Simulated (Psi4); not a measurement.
# A workflow on BBr2Cl (SMILES ClB(Br)Br)

Wanted: a geometry optimisation (B3LYP-D3(BJ)/6-311G**), then vibrational wavenumbers, then the vertical excitations (TDA-B3LYP/6-311G**) of BBr2Cl. 

The calculation is run with Psi4 1.11.

## 1. Starting point

BBr2Cl: 4 atoms, total charge 0, spin state singlet. SMILES: `ClB(Br)Br`. Geometry: relaxed at PBE0-D4/def2-TZVP. The run starts from this shape.

Bond lengths: Cl1–B2 1.732 Å, B2–Br3 1.899 Å, B2–Br4 1.899 Å. Angles: Cl1–B2–Br3 120.0°, Cl1–B2–Br4 120.0°, Br3–B2–Br4 119.9°.

## 2. A structure relaxation at B3LYP-D3(BJ)/6-311G(d,p) (density fitting with def2-universal-jkfit) (run 1)

File run.py:

```python
import psi4

psi4.set_memory(1600000000)
psi4.set_num_threads(1)
psi4.set_output_file('run.log', False)

m = psi4.geometry("""
Cl    -0.38418132    -3.10848609     1.19723599
B     -0.00910848    -0.07377491     0.02840258
Br     2.42544458     2.12354194     1.48466333
Br    -2.03213589     1.05875686    -2.71033969
units au
""")

psi4.set_options(dict(basis='6-311G**', geom_maxiter=60, df_basis_scf='def2-universal-jkfit'))

energy_value = psi4.optimize("B3LYP-D3BJ2B")
print(f'B3LYP-D3BJ2B energy: {energy_value:.10f} Eh')
print(m.to_string(dtype='xyz', units='Angstrom'))
for k, v in sorted(psi4.core.scalar_variables().items()):
    print(f'{k:45s} {v:18.10f}')
```

Run with:

```
python run.py
```

run.log:

```text
[...]
  Running in c1 symmetry.
[...]
  Nuclear repulsion =  520.816737401890350
[...]
  Multiplicity = 1
[...]
  Nalpha       = 46
  Nbeta        = 46
[...]
    Number of basis functions: 132
[...]
   @DF-RKS iter   0: -5633.48999864004054   -5.63349e+03   4.78910e-04
[...]
   @DF-RKS iter   7: -5633.49351007590940   -4.54747e-12   2.33596e-09 DIIS
[...]
    Orbital Energies [Eh]
    ---------------------
    Doubly Occupied:
       1A   -482.852001     2A   -482.852001     3A   -101.581270
       4A    -62.505494     5A    -62.505491     6A    -56.324788
       7A    -56.324787     8A    -56.322747     9A    -56.322747
      10A    -56.321915    11A    -56.321915    12A     -9.496860
      13A     -8.715404    14A     -8.715387    15A     -7.258931
      16A     -7.253742    17A     -7.251689    18A     -6.900465
      19A     -6.543935    20A     -6.543934    21A     -6.536575
      22A     -6.536575    23A     -6.534044    24A     -6.534043
      25A     -2.655762    26A     -2.655755    27A     -2.653885
      28A     -2.653874    29A     -2.651934    30A     -2.651914
      31A     -2.646038    32A     -2.646038    33A     -2.645896
      34A     -2.645896    35A     -0.882056    36A     -0.819468
[...]
  @DF-RKS Final Energy: -5633.49351007590940
   => Energetics <=
    Nuclear Repulsion Energy =            516.4800186580307582
    One-Electron Energy =               -8863.3395135801911238
    Two-Electron Energy =                2886.3217009916575080
    DFT Exchange-Correlation Energy =    -172.9453550980216505
    Empirical Dispersion Energy =          -0.0103610473847551
    VV10 Nonlocal Energy =                  0.0000000000000000
    Total Energy =                      -5633.4935100759093984
[...]
 Multipole Moments:
 ------------------------------------------------------------------------------------
     Multipole            Electronic (a.u.)      Nuclear  (a.u.)        Total (a.u.)
 ------------------------------------------------------------------------------------
 L = 1.  Multiply by 2.5417464519 to convert [e a0] to [Debye]
 Dipole X            :          0.7246026           -0.7175351            0.0070674
 Dipole Y            :          5.8632840           -5.8058143            0.0574697
 Dipole Z            :         -2.2581956            2.2360983           -0.0220972
 Magnitude           :                                                    0.0619758
[...]
  -Total Gradient:
     Atom            X                  Y                   Z
    ------   -----------------  -----------------  -----------------
       1        0.000010861519     0.000044444345    -0.000022828734
       2       -0.000018022977    -0.000022914396     0.000024964760
       3        0.000009466180     0.000062647335    -0.000032691225
       4        0.000015991134     0.000064197733    -0.000026546189
[...]
    Final optimized geometry and variables:
    Molecular point group: c1
    Full point group: C1
    Geometry (in Bohr), charge = 0, multiplicity = 1:
    CL          -0.473580701080    -3.832042962742     1.475885056967
    B           -0.095546523403    -0.771260002141     0.297290707534
    BR           2.360449578058     1.439977971108     1.768670770361
    BR          -2.137276166695     0.365599630298    -2.464110803459
[...]
```

On the terminal:

```text
Optimizer: Optimization complete!
B3LYP-D3BJ2B energy: -5633.4935100759 Eh
4
0 1 BBr2Cl
Cl                   -0.250608114425    -2.027829806192     0.781004737716
B                    -0.050561042744    -0.408133216634     0.157319467371
Br                    1.249096123644     0.762003526177     0.935940264853
Br                   -1.130997840323     0.193466992583    -1.303951281756

B3LYP-D3(BJ) DISPERSION CORRECTION ENERGY          -0.0103610474
CURRENT ENERGY                                  -5633.4935100759
CURRENT REFERENCE ENERGY                        -5633.4935100759
DD SOLVATION ENERGY                                 0.0000000000
DFT FUNCTIONAL TOTAL ENERGY                     -5633.4831490285
DFT TOTAL ENERGY                                -5633.4935100759
DFT VV10 ENERGY                                     0.0000000000
DFT XC ENERGY                                    -172.9453550980
DISPERSION CORRECTION ENERGY                       -0.0103610474
GRID ELECTRONS ALPHA                               45.9999991520
GRID ELECTRONS BETA                                45.9999991520
GRID ELECTRONS TOTAL                               91.9999983040
NUCLEAR REPULSION ENERGY                          516.4800186580
ONE-ELECTRON ENERGY                             -8863.3395135802
OPTIMIZATION ITERATIONS                             6.0000000000
PCM POLARIZATION ENERGY                             0.0000000000
PE ENERGY                                           0.0000000000
SCF ITERATION ENERGY                            -5633.4935100759
SCF ITERATIONS                                      7.0000000000
SCF TOTAL ENERGY                                -5633.4935100759
TWO-ELECTRON ENERGY                              2886.3217009917
XC GRID RADIAL POINTS                              75.0000000000
XC GRID SPHERICAL POINTS                          302.0000000000
XC GRID TOTAL POINTS                            82634.0000000000
```

Wall time 66 s (1 thread of Intel Xeon Platinum 8259CL at 2.50GHz (Skylake/Cascade Lake), shared host); peak memory 0.58 GiB.

The path in brief:

| step | energy from the first frame kept (eV) | largest force (eV/Å) |
| --- | --- | --- |
| 0 | 0.0000 | 0.4223 |
| 1 | -0.0085 | 0.0837 |
| 2 | -0.0087 | 0.0327 |
| 3 | 0.0014 | 0.3660 |
| 4 | -0.0087 | 0.0152 |
| 5 | -0.0088 | 0.0037 |

After the run. Bond lengths: Cl1–B2 1.747 Å, B2–Br3 1.914 Å, B2–Br4 1.914 Å. Angles: Cl1–B2–Br3 119.9°, Cl1–B2–Br4 119.9°, Br3–B2–Br4 120.1°.

## 3. The harmonic vibrations at B3LYP-D3(BJ)/6-311G(d,p) (density fitting with def2-universal-jkfit) (run 2)

File input.in:

```
memory 1.6 GB

molecule {
  0 1
  Cl    -0.205160    -1.660109     0.639374
  B     -0.005113    -0.040412     0.015689
  Br     1.294544     1.129725     0.794310
  Br    -1.085550     0.561188    -1.445582
}

set basis 6-311G**
set t 298.15
set rotational_symmetry_number 2
set df_basis_scf def2-universal-jkfit

e_tot, wfn = frequency('b3lyp-d3bj2b', return_wfn=True)
```

Run with:

```
psi4 input.in input.out -n 1
```

input.out (excerpt; [...] marks lines left out):

```text
[...]
  Running in c1 symmetry.
[...]
  Nuclear repulsion =  516.479959083515269
[...]
  Multiplicity = 1
[...]
  Nalpha       = 46
  Nbeta        = 46
[...]
    Number of basis functions: 132
[...]
   @DF-RKS iter   1: -5632.59989366075752   -2.08238e+00   2.34549e-02 DIIS/ADIIS
[...]
   @DF-RKS iter  11: -5633.49351007486530   -1.27329e-11   2.84122e-09 DIIS
[...]
  @DF-RKS Final Energy: -5633.49351007486530
   => Energetics <=
    Nuclear Repulsion Energy =            516.4523228644115989
    One-Electron Energy =               -8863.2841321497799072
    Two-Electron Energy =                2886.2939484279804674
    DFT Exchange-Correlation Energy =    -172.9452885878901611
    Empirical Dispersion Energy =          -0.0103606295884820
    VV10 Nonlocal Energy =                  0.0000000000000000
    Total Energy =                      -5633.4935100748662080
[...]
 Multipole Moments:
 ------------------------------------------------------------------------------------
     Multipole            Electronic (a.u.)      Nuclear  (a.u.)        Total (a.u.)
 ------------------------------------------------------------------------------------
[...]
  -Total Gradient:
     Atom            X                  Y                   Z
    ------   -----------------  -----------------  -----------------
       1        0.000013860192     0.000037802592    -0.000016209878
       2       -0.000010387839    -0.000047710953     0.000045929719
       3        0.000037355288     0.000078287614    -0.000011086760
       4       -0.000022722577     0.000079940096    -0.000075909337
[...]
  ==> Harmonic Vibrational Analysis <==
[...]
  Freq [cm^-1]                 169.2068            201.2473            344.6419
[...]
  IR activ [km/mol]             0.0408              0.2437              0.4898
[...]
  Freq [cm^-1]                 401.8929            810.0991            900.3535
[...]
  IR activ [km/mol]             2.0086             348.3635            356.9315
[...]
  Total E_0, Enthalpy at 0 [K]                                                        -5633.48706870 [Eh]
[...]
  Total H, Enthalpy at  298.15 [K]                                                    -5633.48131836 [Eh]
[...]
  Total G, Gibbs energy at  298.15 [K]                                                -5633.51785316 [Eh]
[...]
```

Standard output:

```text
Warning: used thermodynamics relations inappropriate for low-frequency modes: ['169.2068' '201.2473' '344.6419' '401.8929']
```

Run time: 3.8 min. Hardware: 1 thread of Intel Xeon Platinum 8259CL at 2.50GHz (Skylake/Cascade Lake), shared host; peak memory 0.57 GiB.

## 4. The vertical excitations at TDA-B3LYP/6-311G(d,p) (density fitting with def2-universal-jkfit, save jk yes) (run 3)

File bbr2cl.xyz:

```xyz
4
BBr2Cl
Cl    -0.205160    -1.660109     0.639374
B     -0.005113    -0.040412     0.015689
Br     1.294544     1.129725     0.794310
Br    -1.085550     0.561188    -1.445582
```

File job.py:

```python
import psi4

psi4.set_memory(1600000000)
psi4.set_num_threads(1)
psi4.set_output_file('run.log', False)

with open('bbr2cl.xyz') as f:
    atoms = ''.join(f.readlines()[2:])
m = psi4.geometry('0 1\n' + atoms + 'symmetry c1')

psi4.set_options({
    'basis': '6-311G**',
    'save_jk': True,
    'df_basis_scf': 'def2-universal-jkfit',
})

from psi4.driver.procrouting.response.scf_response import tdscf_excitations
result, w = psi4.energy('B3LYP', return_wfn=True)
states = tdscf_excitations(w, states=6, tda=True)
for k, s in enumerate(states, 1):
    print(f"root {k}: {s['EXCITATION ENERGY'] * 27.211386:.4f} eV  f = {s['OSCILLATOR STRENGTH (LEN)']:.4f}  {s['SYMMETRY']}")
print(f'B3LYP energy: {result:.10f} Eh')
for k, v in sorted(psi4.core.scalar_variables().items()):
    print(f'{k:45s} {v:18.10f}')
```

Run with:

```
python job.py
```

run.log (excerpt; [...] marks lines left out):

```text
[...]
  Running in c1 symmetry.
[...]
  Nuclear repulsion =  516.479959083515269
[...]
  Multiplicity = 1
[...]
  Nalpha       = 46
  Nbeta        = 46
[...]
    Number of basis functions: 132
[...]
   @DF-RKS iter   1: -5632.58953261339502   -2.08238e+00   2.34549e-02 DIIS/ADIIS
[...]
   @DF-RKS iter   8: -5633.48314903236405   -1.79848e-07   4.41630e-07 DIIS
[...]
  @DF-RKS Final Energy: -5633.48314903236405
   => Energetics <=
    Nuclear Repulsion Energy =            516.4799590835152685
    One-Electron Energy =               -8863.3392067784625397
    Two-Electron Energy =                2886.3214552046756580
    DFT Exchange-Correlation Energy =    -172.9453565420928953
    Empirical Dispersion Energy =           0.0000000000000000
    VV10 Nonlocal Energy =                  0.0000000000000000
    Total Energy =                      -5633.4831490323640537
[...]
 Multipole Moments:
 ------------------------------------------------------------------------------------
     Multipole            Electronic (a.u.)      Nuclear  (a.u.)        Total (a.u.)
 ------------------------------------------------------------------------------------
 L = 1.  Multiply by 2.5417464519 to convert [e a0] to [Debye]
 Dipole X            :          0.7245994           -0.7175345            0.0070649
 Dipole Y            :          5.8632634           -5.8058153            0.0574481
 Dipole Z            :         -2.2581863            2.2360978           -0.0220885
 Magnitude           :                                                    0.0619523
[...]
**********                               WARNING                                **********
**********       The names of excited state variables changed between 1.5       **********
[...]
**********                               WARNING                                **********
**********  Length-gauge rotatory strengths are **NOT** gauge-origin invariant  **********
[...]
                                    Excitation Energy         Total Energy        Oscillator Strength             Rotatory Strength
[...]
Excited State    1 (1 A):   0.17581 au   259.16 nm f = 0.0000
[...]
Excited State    3 (1 A):   0.21615 au   210.80 nm f = 0.0000
[...]
Excited State    4 (1 A):   0.21867 au   208.36 nm f = 0.1695
[...]
Excited State    5 (1 A):   0.23578 au   193.25 nm f = 0.1438
[...]
Excited State    6 (1 A):   0.26037 au   175.00 nm f = 0.0230
[...]
```

On the terminal:

```text
root 1: 4.7841 eV  f = 0.0000  A
root 2: 5.5235 eV  f = 0.0001  A
root 3: 5.8817 eV  f = 0.0000  A
root 4: 5.9504 eV  f = 0.1695  A
root 5: 6.4158 eV  f = 0.1438  A
root 6: 7.0850 eV  f = 0.0230  A
B3LYP energy: -5633.4831490324 Eh
CURRENT ENERGY                                  -5633.4831490324
CURRENT REFERENCE ENERGY                        -5633.4831490324
DD SOLVATION ENERGY                                 0.0000000000
DFT FUNCTIONAL TOTAL ENERGY                     -5633.4831490324
DFT TOTAL ENERGY                                -5633.4831490324
DFT VV10 ENERGY                                     0.0000000000
DFT XC ENERGY                                    -172.9453565421
GRID ELECTRONS ALPHA                               45.9999991520
GRID ELECTRONS BETA                                45.9999991520
GRID ELECTRONS TOTAL                               91.9999983041
NUCLEAR REPULSION ENERGY                          516.4799590835
ONE-ELECTRON ENERGY                             -8863.3392067785
PCM POLARIZATION ENERGY                             0.0000000000
PE ENERGY                                           0.0000000000
SCF ITERATION ENERGY                            -5633.4831490324
SCF ITERATIONS                                      8.0000000000
SCF TOTAL ENERGY                                -5633.4831490324
TWO-ELECTRON ENERGY                              2886.3214552047
XC GRID RADIAL POINTS                              75.0000000000
XC GRID SPHERICAL POINTS                          302.0000000000
XC GRID TOTAL POINTS                            82635.0000000000
```

Run time: 27 s. Hardware: 1 thread of Intel Xeon Platinum 8259CL at 2.50GHz (Skylake/Cascade Lake), shared host; peak memory 0.54 GiB.

The roots found:

| excited state | energy (eV) | strength | label |
| --- | --- | --- | --- |
| 1 | 4.784 | 0.0000 | A 1 |
| 2 | 5.524 | 0.0001 | A 1 |
| 3 | 5.882 | 0.0000 | A 1 |
| 4 | 5.950 | 0.1695 | A 1 |
| 5 | 6.416 | 0.1439 | A 1 |
| 6 | 7.085 | 0.0230 | A 1 |

## 5. What came out

| quantity | value |
| --- | --- |
| run 1, B3LYP-D3(BJ)/6-311G**: total energy at the end | -5633.49351 Eh |
| run 1, B3LYP-D3(BJ)/6-311G**: dipole moment | 0.16 D |
| run 1, B3LYP-D3(BJ)/6-311G**: HOMO energy | -8.23 eV |
| run 1, B3LYP-D3(BJ)/6-311G**: LUMO energy | -2.25 eV |
| run 1, B3LYP-D3(BJ)/6-311G**: HOMO–LUMO gap | 5.98 eV |
| run 1, B3LYP-D3(BJ)/6-311G**: dispersion energy | -27.20 kJ/mol |
| run 2, B3LYP-D3(BJ)/6-311G**: lowest harmonic wavenumber | 169 cm⁻¹ |
| run 2, B3LYP-D3(BJ)/6-311G**: highest harmonic wavenumber | 900 cm⁻¹ |
| run 2, B3LYP-D3(BJ)/6-311G**: zero-point energy | 16.9 kJ/mol |
| run 2, B3LYP-D3(BJ)/6-311G**: ideal-gas entropy at 298.15 K (symmetry number 2 as used) | 76.9 cal/(mol K) |
| run 3, TDA-B3LYP/6-311G**: ground-state or mean-field energy | -5633.48315 Eh |
| run 3, TDA-B3LYP/6-311G**: dipole moment (B3LYP Kohn–Sham density) | 0.16 D |
| run 3, TDA-B3LYP/6-311G**: HOMO energy (B3LYP Kohn–Sham orbitals) | -8.23 eV |
| run 3, TDA-B3LYP/6-311G**: LUMO energy (B3LYP Kohn–Sham orbitals) | -2.25 eV |
| run 3, TDA-B3LYP/6-311G**: HOMO–LUMO gap (B3LYP Kohn–Sham orbitals) | 5.98 eV |
| run 3, TDA-B3LYP/6-311G**: lowest excitation energy | 4.78 eV |

The optimisation (run 1, B3LYP-D3(BJ)/6-311G**) took 6 steps and changed the energy by -0.009 eV. All 6 modes (run 2, B3LYP-D3(BJ)/6-311G**) are real, so the shape is a minimum at this level. The brightest of the 6 transitions from the ground state lies at 5.95 eV (208 nm, f = 0.170); the lowest, at 4.78 eV, has f = 0.000.
